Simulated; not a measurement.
# Zn2CdSe3: a trial structure relaxed, part 2 of 3

The task: take a trial cell of Zn2CdSe3 to zero force and stress.

DFT PBE, scalar-relativistic, plane waves, PAW.

## 3. Rough relaxation on the coarse mesh

File input.yaml:

```yaml
crystal:
  lattice:
    - [4.0995134, 0.0, 0.0]
    - [-2.0497567, 3.55028275, 0.0]
    - [0.0, 0.0, 9.96697725]
  atoms:
    - { symbol: Zn, position: [0.33333333, 0.66666667, 0.5] }
    - { symbol: Zn, position: [0.66666667, 0.33333333, 0.5] }
    - { symbol: Cd, position: [0.0, 0.0, 0.0] }
    - { symbol: Se, position: [0.0, 0.0, 0.5] }
    - { symbol: Se, position: [0.0, 0.0, 0.20476225] }
    - { symbol: Se, position: [0.0, 0.0, 0.79523775] }
basis:
  ecutwfc: 420
kpoints:
  mp_grid: { grid: [6, 6, 2] }
hamiltonian:
  xc: pbe
scf:
  occupations: { method: gaussian, width: 0.1 }
  lower_state_search: "off"
output:
  forces: true
  stress: true
  eigenvalues: true
relax:
  adjacent_minimum: "off"
  f_tol: 0.04
  max_steps: 70
  cell: { stress_tol: 0.4 }
```

Started as:

```
> dft run input.yaml --threads 1 --pin off --max-ram 2560MiB --backend cpu --events-out ev --progress --plain --runs-dir out
```

Output:

```text
Warning: RAYON_NUM_THREADS=1 ignored (pool sized by the plan → 1); use --threads N
Engine: dft, aarch64-unknown-linux-gnu
Pseudopotentials: kind: paw
Pseudopotential: Zn, paw, valence charge 12, recommended cutoff 420 eV (normal), Zn.paw
Pseudopotential: Cd, paw, valence charge 20, recommended cutoff 420 eV (normal), Cd.paw
Pseudopotential: Se, paw, valence charge 16, recommended cutoff 420 eV (normal), Se.paw
Functional definition: PBE
  parameter kappa = 0.804
  parameter beta = 0.06672455060314922
  exchange = pbe_x(kappa = kappa, mu = beta*pi^2/3)
  correlation = pbe_c(beta = beta)
Crystal: 6 atoms, lattice volume = 145.064 Å³
Basis set: ecut = 420 eV, 2805 PW (Γ), exchange–correlation on 60×60×144 points (8 copies of the dense FFT grid, shifted against one another)
Bands: 56, of which v1, the nominal top of the filled ones, is band 46 counted from 1 (45 counted from 0)
Symmetry: 24 space group operations
Space group: P6/mmm (ITA 191), of the structure as read, at distance tolerance 5.3e-5 Å
k-points: 14 of 72
Non-local potential: Zn, projectors of the file, l = 0: 2, l = 1: 2, l = 2: 3, l = 3: 1
Non-local potential: Cd, projectors of the file, l = 0: 3, l = 1: 2, l = 2: 2, l = 3: 1
Non-local potential: Se, projectors of the file, l = 0: 2, l = 1: 2, l = 2: 3, l = 3: 1
PAW form: soft (Blöchl's): semilocal exchange-correlation on the pseudo side does not see the compensation charge
PAW one-centre angular grid: Zn, 590 points (default); XC on 64 Gauss nodes
PAW one-centre angular grid: Cd, 590 points (default); XC on 64 Gauss nodes
PAW one-centre angular grid: Se, 590 points (default); XC on 64 Gauss nodes
Initial density: superposition of atomic densities (neutral atoms: chi_scale 0, normalization atom), corrected by the library's trained network
Initial wavefunctions: pseudopotential atomic-orbital guess
Functional: x = pbe(κ = 0.804, μ = 0.2195149727645171), c = pbe(β = 0.06672455060314922)
SCF iter   1: F=—  HF=-31292.727936 eV  |F-HF|=—  |Δ(HF+E_count)|=         —  Δρ=1.42e-2  dr2=2.96e0  ethr=1.77e-3  ⟨swp⟩=6.3  Hψ=3108  notcnv=0  defer=21
preconditioner: auto → LDOS  [metal: Δε(μ)=0.013 eV  Ē_g=12.074 eV  σ=0.100 eV  W_gap=0.07  n_scr=38 (ndim 8)  ℏωp=22.7 eV  f_vac=0.160  D(μ)=5.02/eV (n_scr^D=36)  β→1.0]
SCF iter   2: F=—  HF=-31292.546849 eV  |F-HF|=—  |Δ(HF+E_count)|=   1.81e-1  Δρ=8.61e-3  dr2=1.20e-1  ethr=1.77e-3  ⟨swp⟩=2.1  Hψ=1013  notcnv=0  defer=46
SCF iter   3: F=—  HF=-31292.524104 eV  |F-HF|=—  |Δ(HF+E_count)|=   2.27e-2  Δρ=5.16e-3  dr2=1.76e-1  ethr=1.31e-4  ⟨swp⟩=2.0  Hψ=1196  notcnv=0  defer=46
SCF iter   4: F=—  HF=-31292.523599 eV  |F-HF|=—  |Δ(HF+E_count)|=   5.05e-4  Δρ=5.43e-3  dr2=7.73e-2  ethr=1.31e-4  ⟨swp⟩=2.0  Hψ=1296  notcnv=0  defer=46
SCF iter   5: F=—  HF=-31292.513737 eV  |F-HF|=—  |Δ(HF+E_count)|=   9.86e-3  Δρ=2.22e-3  dr2=1.81e-2  ethr=8.41e-5  ⟨swp⟩=2.0  Hψ=947  notcnv=0  defer=46
SCF iter   6: F=—  HF=-31292.511756 eV  |F-HF|=—  |Δ(HF+E_count)|=   1.98e-3  Δρ=1.06e-3  dr2=1.87e-3  ethr=1.97e-5  ⟨swp⟩=1.0  Hψ=737  notcnv=0  defer=46
SCF iter   7: F=—  HF=-31292.511097 eV  |F-HF|=—  |Δ(HF+E_count)|=   6.59e-4  Δρ=2.51e-4  dr2=3.34e-4  ethr=2.03e-6  ⟨swp⟩=2.0  Hψ=1070  notcnv=0  defer=46
SCF iter   8: F=—  HF=-31292.511089 eV  |F-HF|=—  |Δ(HF+E_count)|=   8.26e-6  Δρ=1.87e-4  dr2=3.48e-4  ethr=3.63e-7  ⟨swp⟩=1.9  Hψ=854  notcnv=0  defer=46
SCF iter   9: F=—  HF=-31292.511079 eV  |F-HF|=—  |Δ(HF+E_count)|=   1.03e-5  Δρ=8.78e-5  dr2=6.78e-5  ethr=3.63e-7  ⟨swp⟩=1.0  Hψ=733  notcnv=0  defer=46
SCF iter  10: F=—  HF=-31292.511041 eV  |F-HF|=—  |Δ(HF+E_count)|=   3.79e-5  Δρ=2.48e-5  dr2=6.21e-6  ethr=7.37e-8  ⟨swp⟩=1.0  Hψ=733  notcnv=0  defer=46
SCF iter  11: F=-31292.511040 eV  HF=-31292.511040 eV  |F-HF|=1.84e-8  |Δ(HF+E_count)|=   3.25e-7  Δρ=3.82e-6  dr2=3.33e-8  ethr=1.09e-10  ⟨swp⟩=10.9  Hψ=4171  notcnv=0
SCF 1 converged in 11 iterations: F = -31292.511040 eV  dr2 = 3.33e-8
relax step   1: F+E_penalty+E_count = -31292.51104046 eV  Δ(F+E_penalty+E_count) = +0.000e0 eV  max|allowed force component| = 9.093e0 eV/Å  Δτ_max = 0.0000 Å  P = +28.124 GPa  Ω = 145.064 Å³  (11 SCF iters, dr2 threshold 1.00e-7 eV, accepted)
Crystal: 6 atoms, lattice volume = 156.193 Å³
Basis set: ecut = 420 eV, 2993 PW (Γ), exchange–correlation on 60×60×144 points (8 copies of the dense FFT grid, shifted against one another)
Initial density: handed on by an earlier stage of this run
Initial wavefunctions: those handed on with the density
iter 1 solved again at ethr=9.80e-4 eV; its pass at ethr=3.10e-3 eV (dr2=9.02e-1 eV) is discarded
SCF iter   1: F=—  HF=-31295.935653 eV  |F-HF|=—  |Δ(HF+E_count)|=         —  Δρ=1.58e-2  dr2=9.13e-1  ethr=9.80e-4  ⟨swp⟩=1.3  Hψ=3734  notcnv=0
preconditioner: auto → LDOS  [metal: Δε(μ)=0.043 eV  Ē_g=11.442 eV  σ=0.100 eV  W_gap=0.24  n_scr=38 (ndim 8)  ℏωp=21.8 eV  f_vac=0.180  D(μ)=6.47/eV (n_scr^D=50)  β→1.0]
SCF iter   2: F=—  HF=-31295.877188 eV  |F-HF|=—  |Δ(HF+E_count)|=   5.85e-2  Δρ=9.81e-3  dr2=1.87e-1  ethr=9.80e-4  ⟨swp⟩=3.1  Hψ=1559  notcnv=0
SCF iter   3: F=—  HF=-31295.825157 eV  |F-HF|=—  |Δ(HF+E_count)|=   5.20e-2  Δρ=2.39e-3  dr2=1.21e-2  ethr=2.03e-4  ⟨swp⟩=2.7  Hψ=1458  notcnv=0  defer=40
SCF iter   4: F=—  HF=-31295.824713 eV  |F-HF|=—  |Δ(HF+E_count)|=   4.44e-4  Δρ=2.02e-3  dr2=1.15e-2  ethr=1.32e-5  ⟨swp⟩=2.2  Hψ=1418  notcnv=0  defer=40
SCF iter   5: F=—  HF=-31295.823219 eV  |F-HF|=—  |Δ(HF+E_count)|=   1.49e-3  Δρ=7.75e-4  dr2=1.67e-3  ethr=1.25e-5  ⟨swp⟩=2.0  Hψ=1014  notcnv=0  defer=40
SCF iter   6: F=—  HF=-31295.822876 eV  |F-HF|=—  |Δ(HF+E_count)|=   3.43e-4  Δρ=3.99e-4  dr2=6.30e-4  ethr=1.82e-6  ⟨swp⟩=2.1  Hψ=1348  notcnv=0  defer=39
SCF iter   7: F=—  HF=-31295.822801 eV  |F-HF|=—  |Δ(HF+E_count)|=   7.47e-5  Δρ=2.64e-4  dr2=1.56e-4  ethr=6.85e-7  ⟨swp⟩=2.0  Hψ=1048  notcnv=0  defer=38
SCF iter   8: F=—  HF=-31295.822729 eV  |F-HF|=—  |Δ(HF+E_count)|=   7.21e-5  Δρ=5.65e-5  dr2=8.70e-6  ethr=1.69e-7  ⟨swp⟩=2.0  Hψ=1062  notcnv=0  defer=38
SCF iter   9: F=—  HF=-31295.822729 eV  |F-HF|=—  |Δ(HF+E_count)|=   4.02e-7  Δρ=2.12e-5  dr2=9.40e-7  ethr=9.46e-9  ⟨swp⟩=2.0  Hψ=1190  notcnv=0  defer=37
SCF iter  10: F=-31295.822729 eV  HF=-31295.822729 eV  |F-HF|=5.41e-8  |Δ(HF+E_count)|=   2.66e-8  Δρ=6.21e-6  dr2=6.26e-8  ethr=6.52e-10  ⟨swp⟩=10.9  Hψ=3736  notcnv=0
SCF 2 converged in 10 iterations: F = -31295.822729 eV  dr2 = 6.26e-8
relax step   2: F+E_penalty+E_count = -31295.82272911 eV  Δ(F+E_penalty+E_count) = -3.312e0 eV  max|allowed force component| = 1.903e0 eV/Å  Δτ_max = 0.1954 Å  P = +12.795 GPa  Ω = 156.193 Å³  energy of the carried Pulay correction = -4.011e-3 eV  (10 SCF iters, dr2 threshold 6.00e-7 eV, accepted)
Crystal: 6 atoms, lattice volume = 171.047 Å³
Basis set: ecut = 420 eV, 3353 PW (Γ), exchange–correlation on 60×60×144 points (8 copies of the dense FFT grid, shifted against one another)
iter 1 solved again at ethr=1.81e-4 eV; its pass at ethr=3.10e-3 eV (dr2=1.66e-1 eV) is discarded
SCF iter   1: F=—  HF=-31297.122652 eV  |F-HF|=—  |Δ(HF+E_count)|=         —  Δρ=6.77e-3  dr2=1.67e-1  ethr=1.81e-4  ⟨swp⟩=2.1  Hψ=4941  notcnv=0
preconditioner: auto → LDOS  [metal: Δε(μ)=0.019 eV  Ē_g=10.978 eV  σ=0.100 eV  W_gap=0.11  n_scr=38 (ndim 8)  ℏωp=20.9 eV  f_vac=0.215  D(μ)=7.36/eV (n_scr^D=50)  β→1.0]
SCF iter   2: F=—  HF=-31297.115498 eV  |F-HF|=—  |Δ(HF+E_count)|=   7.15e-3  Δρ=4.37e-3  dr2=3.00e-2  ethr=1.81e-4  ⟨swp⟩=2.1  Hψ=1241  notcnv=0
SCF iter   3: F=—  HF=-31297.112957 eV  |F-HF|=—  |Δ(HF+E_count)|=   2.54e-3  Δρ=3.26e-3  dr2=1.05e-2  ethr=3.26e-5  ⟨swp⟩=2.9  Hψ=1424  notcnv=0  defer=12
SCF iter   4: F=—  HF=-31297.108232 eV  |F-HF|=—  |Δ(HF+E_count)|=   4.72e-3  Δρ=8.17e-4  dr2=1.76e-3  ethr=1.14e-5  ⟨swp⟩=2.2  Hψ=1021  notcnv=0  defer=12
SCF iter   5: F=—  HF=-31297.107993 eV  |F-HF|=—  |Δ(HF+E_count)|=   2.39e-4  Δρ=2.65e-4  dr2=1.48e-4  ethr=1.91e-6  ⟨swp⟩=2.0  Hψ=1154  notcnv=0  defer=12
SCF iter   6: F=—  HF=-31297.107951 eV  |F-HF|=—  |Δ(HF+E_count)|=   4.18e-5  Δρ=7.95e-5  dr2=8.79e-6  ethr=1.61e-7  ⟨swp⟩=2.0  Hψ=1316  notcnv=0  defer=12
SCF iter   7: F=—  HF=-31297.107952 eV  |F-HF|=—  |Δ(HF+E_count)|=   6.46e-7  Δρ=2.31e-5  dr2=1.17e-6  ethr=9.55e-9  ⟨swp⟩=2.0  Hψ=1357  notcnv=0  defer=12
SCF iter   8: F=-31297.107952 eV  HF=-31297.107952 eV  |F-HF|=1.31e-7  |Δ(HF+E_count)|=   1.60e-7  Δρ=5.56e-6  dr2=1.20e-7  ethr=6.52e-10  ⟨swp⟩=10.2  Hψ=3871  notcnv=0
SCF 3 converged in 8 iterations: F = -31297.107952 eV  dr2 = 1.20e-7
relax step   3: F+E_penalty+E_count = -31297.10795207 eV  Δ(F+E_penalty+E_count) = -1.285e0 eV  max|allowed force component| = 9.977e-1 eV/Å  Δτ_max = 0.0814 Å  P = +6.103 GPa  Ω = 171.047 Å³  energy of the carried Pulay correction = -8.927e-3 eV  (8 SCF iters, dr2 threshold 6.00e-7 eV, accepted)
[... 14 lines left out ...]
relax step   4: F+E_penalty+E_count = -31297.63238269 eV  Δ(F+E_penalty+E_count) = -5.244e-1 eV  max|allowed force component| = 1.668e-1 eV/Å  Δτ_max = 0.0874 Å  P = +2.070 GPa  Ω = 186.410 Å³  energy of the carried Pulay correction = -1.355e-2 eV  (9 SCF iters, dr2 threshold 6.00e-7 eV, accepted)
[... 13 lines left out ...]
relax step   5: F+E_penalty+E_count = -31297.64499362 eV  Δ(F+E_penalty+E_count) = -1.261e-2 eV  max|allowed force component| = 4.283e-2 eV/Å  Δτ_max = 0.0183 Å  P = -1.215 GPa  Ω = 202.466 Å³  energy of the carried Pulay correction = -1.796e-2 eV  (8 SCF iters, dr2 threshold 6.00e-7 eV, accepted)
[... 12 lines left out ...]
relax step   6: F+E_penalty+E_count = -31297.69139974 eV  Δ(F+E_penalty+E_count) = -4.641e-2 eV  max|allowed force component| = 1.903e-3 eV/Å  Δτ_max = 0.0264 Å  P = -0.038 GPa  Ω = 196.285 Å³  energy of the carried Pulay correction = -1.631e-2 eV  (7 SCF iters, dr2 threshold 6.00e-7 eV, accepted)
[... 13 lines left out ...]
relax step   7: F+E_penalty+E_count = -31297.73263097 eV  Δ(F+E_penalty+E_count) = -4.123e-2 eV  max|allowed force component| = 3.417e-3 eV/Å  Δτ_max = 0.0000 Å  P = +0.365 GPa  Ω = 196.285 Å³  stress off target by 6.35e-1 GPa  SCF on the basis re-selected at this cell (its energy is not comparable with the rows above)  (8 SCF iters)
[... 12 lines left out ...]
relax step   8: F+E_penalty+E_count = -31297.73740675 eV  Δ(F+E_penalty+E_count) = -4.776e-3 eV  max|allowed force component| = 4.864e-2 eV/Å  Δτ_max = 0.0064 Å  P = +0.148 GPa  Ω = 198.033 Å³  energy of the carried Pulay correction = -2.928e-4 eV  (6 SCF iters, dr2 threshold 6.00e-7 eV, accepted)
[... 11 lines left out ...]
relax step   9: F+E_penalty+E_count = -31297.73907029 eV  Δ(F+E_penalty+E_count) = -1.664e-3 eV  max|allowed force component| = 2.076e-3 eV/Å  Δτ_max = 0.0069 Å  P = +0.033 GPa  Ω = 199.487 Å³  energy of the carried Pulay correction = -5.377e-4 eV  (6 SCF iters, dr2 threshold 1.48e-7 eV, accepted)
iter 1 solved again at ethr=6.58e-7 eV; its pass at ethr=3.10e-3 eV (dr2=6.05e-4 eV) is discarded
SCF iter   1: F=—  HF=-31297.724748 eV  |F-HF|=—  |Δ(HF+E_count)|=         —  Δρ=3.52e-4  dr2=2.02e-5  ethr=6.58e-7  ⟨swp⟩=3.0  Hψ=4945  notcnv=0
preconditioner: auto → LDOS  [metal: Δε(μ)=0.024 eV  Ē_g=10.285 eV  σ=0.100 eV  W_gap=0.13  n_scr=48 (ndim 8)  ℏωp=19.3 eV  f_vac=0.276  D(μ)=5.20/eV (n_scr^D=36)  β→1.0]
SCF iter   2: F=—  HF=-31297.739495 eV  |F-HF|=—  |Δ(HF+E_count)|=   1.47e-2  Δρ=5.83e-5  dr2=2.17e-5  ethr=2.20e-8  ⟨swp⟩=3.0  Hψ=1198  notcnv=0
SCF iter   3: F=—  HF=-31297.739483 eV  |F-HF|=—  |Δ(HF+E_count)|=   1.18e-5  Δρ=3.18e-5  dr2=2.22e-6  ethr=2.20e-8  ⟨swp⟩=2.0  Hψ=1118  notcnv=0
SCF iter   4: F=—  HF=-31297.739566 eV  |F-HF|=—  |Δ(HF+E_count)|=   8.34e-5  Δρ=2.55e-5  dr2=1.31e-6  ethr=2.41e-9  ⟨swp⟩=2.0  Hψ=1285  notcnv=0
SCF iter   5: F=—  HF=-31297.739575 eV  |F-HF|=—  |Δ(HF+E_count)|=   9.02e-6  Δρ=9.11e-6  dr2=3.42e-7  ethr=1.42e-9  ⟨swp⟩=2.0  Hψ=1081  notcnv=0
SCF iter   6: F=—  HF=-31297.739577 eV  |F-HF|=—  |Δ(HF+E_count)|=   2.16e-6  Δρ=2.77e-6  dr2=1.55e-8  ethr=3.71e-10  ⟨swp⟩=2.1  Hψ=1138  notcnv=0
SCF iter   7: F=-31297.739578 eV  HF=-31297.739578 eV  |F-HF|=1.38e-8  |Δ(HF+E_count)|=   2.27e-7  Δρ=8.07e-7  dr2=1.89e-9  ethr=4.17e-12  ⟨swp⟩=5.3  Hψ=2993  notcnv=0
SCF 10 converged in 7 iterations: F = -31297.739578 eV  dr2 = 1.89e-9
relax step  10: F+E_penalty+E_count = -31297.73957757 eV  Δ(F+E_penalty+E_count) = -5.073e-4 eV  max|allowed force component| = 2.038e-3 eV/Å  Δτ_max = 0.0000 Å  P = +0.031 GPa  Ω = 199.487 Å³  stress off target by 9.31e-2 GPa  SCF on the basis re-selected at this cell (its energy is not comparable with the rows above)  (7 SCF iters)
basis re-selected at this cell: Δ(F+E_penalty+E_count) = -5.073e-4 eV, ΔP = -0.002 GPa vs the last step (what re-selecting the basis moved, of the pressure what is left beyond the Pulay correction that the steps carried, after the strain that the cell walked since its last selection, with what the two solves' SCF thresholds leave and, on support functions, any second-order correction that the steps lacked; it is no measure of the basis error at this ecutwfc). This SCF's stress stands 9.31e-2 GPa from its target on what of the cell is left free (relax.cell.stress_tol is 4.00e-1 GPa) and its largest allowed force component is 2.04e-3 eV/Å (relax.f_tol is 4.00e-2 eV/Å): within both
SCF converged after 7 iterations
Free energy (F): -31297.739578 eV
Harris-Foulkes:  -31297.739578 eV  (|F-HF|=1.38e-8)
Internal energy: -31297.713591 eV  (E = F + TS)
E sigma→0 (E₀):  -31297.726584 eV
Entropy (-TS):   -0.025987 eV (-4.331 meV/atom)
Fermi energy:    3.925064 eV
--- Per-component energies (eV) ---
  E_band       = -1969.801444
  E_kinetic    = 1115.039774
  E_local      = -18651.461501  (includes V_loc(G=0)·N_el)
  E_nonlocal   = -525.748767
  E_hartree    = 8691.244225
  E_xc         = -758.468565
  E_vxc        = -612.464696  (∫ρ·V_xc dr)
  E_paw        = -13472.385004  (= ΣΔE_a)
  E_vpaw       = -677.654619  (= ΣTr[D̂ρ^β])
  E_aug_tail   = -0.002460  (compensation charges beyond the density's cutoff)
  E_ewald      = -7695.931293
  E_smearing   = -0.025987  (= −TS)
  E_closure    = -0.000000  (closes the sum)
  Σ components = -31297.739578   (vs F -31297.739578, Δ=0.00e0)
--- Forces (eV/Å), atoms counted from 1 ---
  atom   1  Zn    -0.00000000    -0.00000000    -0.00000000
  atom   2  Zn     0.00000000     0.00000000     0.00000000
  atom   3  Cd    -0.00000000     0.00000000     0.00000000
  atom   4  Se    -0.00000000    -0.00000000     0.00000000
  atom   5  Se    -0.00000000     0.00000000     0.00203816
  atom   6  Se    -0.00000000    -0.00000000    -0.00203816
  max |Σ_I F_I| component: 1.48e-16 eV/Å
--- Stress (GPa, compression-positive) ---
       -0.000593       0.000000      -0.000000
        0.000000      -0.000593      -0.000000
       -0.000000      -0.000000       0.093125
  P = ⅓ Tr σ = 0.0306 GPa (0.306 kbar)
--- Band table (eV; the first three rows and the last of 14) ---
  k-point 0: bands = ["-97.8461", "-58.9175", "-58.8968", "-58.8968", "-44.7427", "-44.7427", "-44.7083", "-44.7083", "-44.6988", "-42.7270", "-42.7267", "-42.6696", "-42.6696", "-42.6696", "-42.6696", "-42.5123", "-42.5123", "-42.5123", "-42.5123", "-10.4305", "-7.6611", "-7.4894", "-3.7751", "-3.7473", "-3.7473", "-3.6506", "-3.6506", "-3.5771", "-3.5771", "-3.2949", "-3.2949", "-3.2382", "-3.2382", "-3.1778", "-2.9945", "-2.9945", "-2.9458", "-0.6348", "0.4566", "0.9705", "1.0276", "1.0276", "3.8722", "3.8722", "3.9916", "3.9916", "5.1286", "5.3640", "5.3640", "6.3569", "6.5641", "6.6548", "9.9977", "10.5207", "10.5207", "10.7257"]
  k-point 1: bands = ["-97.8461", "-58.9175", "-58.8968", "-58.8968", "-44.7427", "-44.7427", "-44.7083", "-44.7083", "-44.6988", "-42.7271", "-42.7266", "-42.6696", "-42.6696", "-42.6696", "-42.6696", "-42.5123", "-42.5123", "-42.5123", "-42.5123", "-10.4250", "-7.9284", "-7.1468", "-3.9515", "-3.7479", "-3.7479", "-3.6506", "-3.6506", "-3.5765", "-3.5765", "-3.2949", "-3.2949", "-3.2382", "-3.2382", "-3.2062", "-2.9945", "-2.9945", "-2.9458", "-0.7191", "0.4597", "1.0333", "1.0333", "2.3824", "2.7867", "3.6491", "3.6491", "4.2403", "4.2403", "5.3641", "5.3641", "6.5580", "6.5642", "8.1378", "9.4481", "10.1537", "10.1537", "11.4276"]
  k-point 2: bands = ["-97.8461", "-58.9175", "-58.8968", "-58.8968", "-44.7427", "-44.7427", "-44.7083", "-44.7083", "-44.6988", "-42.7270", "-42.7267", "-42.6696", "-42.6696", "-42.6696", "-42.6696", "-42.5123", "-42.5123", "-42.5123", "-42.5123", "-10.3661", "-7.6392", "-7.4665", "-3.7858", "-3.7524", "-3.7486", "-3.7291", "-3.6513", "-3.6430", "-3.5747", "-3.2849", "-3.2512", "-3.2363", "-3.2256", "-3.0646", "-3.0180", "-2.9832", "-2.9464", "-0.6243", "-0.5427", "0.6173", "1.0701", "2.0098", "3.4296", "3.6592", "3.8125", "3.9130", "4.5898", "5.2764", "6.1671", "6.4775", "6.8880", "8.5867", "9.4372", "10.0194", "10.2278", "10.5704"]
  k-point 13: bands = ["-97.8461", "-58.9175", "-58.8968", "-58.8968", "-44.7427", "-44.7427", "-44.7083", "-44.7083", "-44.6988", "-42.7271", "-42.7265", "-42.6696", "-42.6696", "-42.6696", "-42.6696", "-42.5123", "-42.5123", "-42.5123", "-42.5123", "-10.1228", "-7.8376", "-7.0285", "-3.9429", "-3.7622", "-3.7622", "-3.6355", "-3.6355", "-3.4988", "-3.4988", "-3.4439", "-3.2985", "-3.1349", "-3.1349", "-3.1261", "-3.1261", "-2.9388", "-2.8119", "-1.8858", "-1.8858", "-0.2360", "2.5172", "2.7057", "2.7057", "3.5357", "3.5357", "3.6379", "5.5355", "5.5355", "6.4127", "6.8981", "6.8981", "8.4354", "8.4354", "9.1791", "12.2630", "12.2630"]
--- Relaxed structure (8 steps of the walk, 8 accepted, 2 SCFs on fresh bases) ---
  F+E_penalty+E_count = -31297.73957757 eV   max|allowed force component| = 2.038e-3 eV/Å   (the final SCF, on the basis selected at the relaxed cell)
  cell:  # Å, volume = 199.4868 Å³
    - [4.702157915497776, -1.502634039911434e-34, 0.0]
    - [-2.351078957748888, 4.072188207427156, 0.0]
    - [0.0, 0.0, 10.418115580333529]
  atoms:
    - { symbol: Zn, position: [0.33333333333333326, 0.6666666666666665, 0.49999999999999994] }
    - { symbol: Zn, position: [0.6666666666666666, 0.33333333333333326, 0.49999999999999994] }
    - { symbol: Cd, position: [-1.4418198353382386e-33, -1.1741087119544939e-33, -4.641255972839193e-19] }
    - { symbol: Se, position: [4.413181945555358e-34, 1.022550812364563e-34, 0.49999999999999994] }
    - { symbol: Se, position: [2.7928878580782255e-34, -1.8974050728994487e-33, 0.24207845759129099] }
    - { symbol: Se, position: [1.5892726873480225e-33, 2.9305981364081237e-33, 0.7579215424087087] }
```

Wall time 95 s (1 thread of Arm Neoverse V1, shared host); peak memory 0.52 GiB.

Step by step:

| step | E - E(step 1) (eV/cell) | largest force component (eV/Å) | pressure (GPa) | volume (Å³) |
| --- | --- | --- | --- | --- |
| 1 | 0.0000 | 9.0931 | 28.12 | 145.06 |
| 2 | -3.3117 | 1.9032 | 12.80 | 156.19 |
| 3 | -4.5969 | 0.9977 | 6.10 | 171.05 |
| 4 | -5.1213 | 0.1668 | 2.07 | 186.41 |
| 5 | -5.1340 | 0.0428 | -1.21 | 202.47 |
| 6 | -5.1804 | 0.0019 | -0.04 | 196.28 |
| 7 | -5.2216 | 0.0034 | 0.37 | 196.28 |
| 8 | -5.2264 | 0.0486 | 0.15 | 198.03 |
| 9 | -5.2280 | 0.0021 | 0.03 | 199.49 |
| 10 | -5.2285 | 0.0020 | 0.03 | 199.49 |

Step 1 is the start. Steps 7, 10 each repeat the geometry before them on a plane-wave basis chosen anew, so the energy can jump there without any move.

|  | before | after | change |
| --- | --- | --- | --- |
| a (Å) | 4.100 | 4.702 | +14.7 % |
| b (Å) | 4.100 | 4.702 | +14.7 % |
| c (Å) | 9.967 | 10.418 | +4.5 % |
| volume (Å³/atom) | 24.18 | 33.25 | +37.5 % |
| shortest distance (Å) | 2.041 | 2.522 | +23.6 % |
| space group (0.01 Å) | P6/mmm | P6/mmm | same |

Forces and stress were held to the start's 24 operations: a distortion of lower symmetry was not tested.

(Part 2 of 3 ends here.)
